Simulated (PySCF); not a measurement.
**C2H5AlFS− (SMILES FC[C]([AlH3-])=S): MP2/3-21G**

What is the vertical ionisation energy of C2H5AlFS− at MP2/3-21G? 

Program for the calculation: PySCF 2.14.0.

**1. The system as given**

C2H5AlFS− has 10 atoms, charge -1, and is taken as a singlet. As SMILES, `FC[C]([AlH3-])=S`. The shape comes from GFN2-xTB, which is rough for such elements, and wasn't checked as a minimum. This is one conformer, not always the lowest.

Bond lengths: F1–C2 1.400 Å, C2–C3 1.479 Å, C3–Al4 2.081 Å, C3–S5 1.652 Å, C2–H6 1.098 Å, C2–H7 1.098 Å, Al4–H8 1.609 Å, Al4–H9 1.601 Å, Al4–H10 1.610 Å. Some angles: F1–C2–C3 118.6°, C2–C3–Al4 157.4°, C2–C3–S5 120.2°, Al4–C3–S5 82.4°, F1–C2–H6 105.6°, F1–C2–H7 105.6°, C3–C2–H6 108.9°, C3–C2–H7 109.0°, C3–Al4–H8 91.7°, C3–Al4–H9 132.2°.

**2. A single-point energy at MP2/3-21G**

Contents of calc.py:

```python
from pyscf import gto, mp

molecule = gto.Mole()
molecule.atom = [
    ('F', (-0.833940, 0.915380, -2.492770)),
    ('C', (-0.636000, 1.120720, -1.122140)),
    ('C', (-0.059380, 0.022100, -0.317030)),
    ('Al', (0.622890, -0.957750, 1.387340)),
    ('S', (0.357680, -1.405410, -1.037300)),
    ('H', (0.017810, 1.999310, -1.046340)),
    ('H', (-1.622860, 1.381580, -0.717090)),
    ('H', (1.762800, 0.151710, 1.626840)),
    ('H', (1.204070, -2.431330, 1.621850)),
    ('H', (-0.813070, -0.796310, 2.096640)),
]
molecule.basis = '3-21g'
molecule.verbose = 3
molecule.charge = -1
molecule.spin = 0
molecule.max_memory = 1860
molecule.build()

mf = molecule.RHF()
mf.conv_tol = 1e-10
mf.kernel()
if not mf.converged:
    mf = mf.newton().run(mf.mo_coeff, mf.mo_occ)

pt = mp.MP2(mf, frozen=13).run()
e_tot = pt.e_tot
print('E = %.10f Eh' % e_tot)
```

Command:

```
$ OMP_NUM_THREADS=1 python calc.py
```

What it wrote:

```text
converged SCF energy = -813.192117668195
E(RMP2) = -813.58305810244  E_corr = -0.390940434244627
E(SCS-RMP2) = -813.583044157024  E_corr = -0.390926488828681
E = -813.5830581024 Eh
```

Wall time 1.2 s (1 thread of Arm Neoverse V1, shared host); peak memory 0.14 GiB.

**3. Doublet neutral C2H5AlFS**

Contents of job.py:

```python
from pyscf import gto, mp

mol = gto.M(
    atom='''
F   -0.833940   0.915380  -2.492770
C   -0.636000   1.120720  -1.122140
C   -0.059380   0.022100  -0.317030
Al   0.622890  -0.957750   1.387340
S    0.357680  -1.405410  -1.037300
H    0.017810   1.999310  -1.046340
H   -1.622860   1.381580  -0.717090
H    1.762800   0.151710   1.626840
H    1.204070  -2.431330   1.621850
H   -0.813070  -0.796310   2.096640
''',
    max_memory=1860,
    basis='3-21g',
    spin=1,
    verbose=4,
)

mf = mol.UHF()
mf.conv_tol = 1e-10
mf.kernel()
if not mf.converged:
    mf = mf.newton().run(mf.mo_coeff, mf.mo_occ)

pt = mp.MP2(mf, frozen=13).run()
e_final = pt.e_tot
print('E(%s) = %.9f' % ('MP2', e_final))
```

Command:

```
$ OMP_NUM_THREADS=1 python job.py
```

What it wrote:

```text
PySCF version 2.14.0

[... 134 lines left out ...]
converged SCF energy = -813.095222036594  <S^2> = 0.78046076  2S+1 = 2.0302323
[... 1 line left out ...]
******** <class 'pyscf.mp.ump2.UMP2'> ********
nocc = (np.int64(15), np.int64(14)), nmo = (50, 50)
frozen orbitals 13
E(UMP2) = -813.495570503522  E_corr = -0.400348466927969
E(SCS-UMP2) = -813.492869923332  E_corr = -0.397647886737354
E_corr(same-spin) = -0.0955041618187022
E_corr(oppo-spin) = -0.304844305109266
E(MP2) = -813.495570504
```

It took 1.8 s on 1 thread of Arm Neoverse V1, shared host; peak memory 0.14 GiB.

**4. Outcome**

Level: MP2/3-21G, 13 core orbitals frozen.

| quantity | value |
| --- | --- |
| singlet C2H5AlFS−: total energy | -813.58306 Eh |
| singlet C2H5AlFS−: HOMO energy (Hartree–Fock orbitals) | -3.45 eV |
| singlet C2H5AlFS−: LUMO energy (Hartree–Fock orbitals) | 6.50 eV |
| singlet C2H5AlFS−: HOMO–LUMO gap (to an unbound level, set by the basis) | 9.95 eV |
| singlet C2H5AlFS−: correlation energy (13 core orbitals frozen) | -390.9 mEh |
| doublet neutral C2H5AlFS: total energy | -813.49557 Eh |
| doublet neutral C2H5AlFS: dipole moment (Hartree–Fock density) | 3.40 D |
| doublet neutral C2H5AlFS: HOMO energy (Hartree–Fock orbitals) (highest over α and β) | -10.25 eV |
| doublet neutral C2H5AlFS: LUMO energy (Hartree–Fock orbitals) (lowest over α and β) | -1.78 eV |
| doublet neutral C2H5AlFS: correlation energy (13 core orbitals frozen) | -400.3 mEh |
| doublet neutral C2H5AlFS: ⟨S²⟩ of the reference determinant | 0.780 |
| vertical detachment energy (to the doublet neutral) | 2.381 eV |

In words: The vertical ionisation energy comes to 2.38 eV (55 kcal/mol).
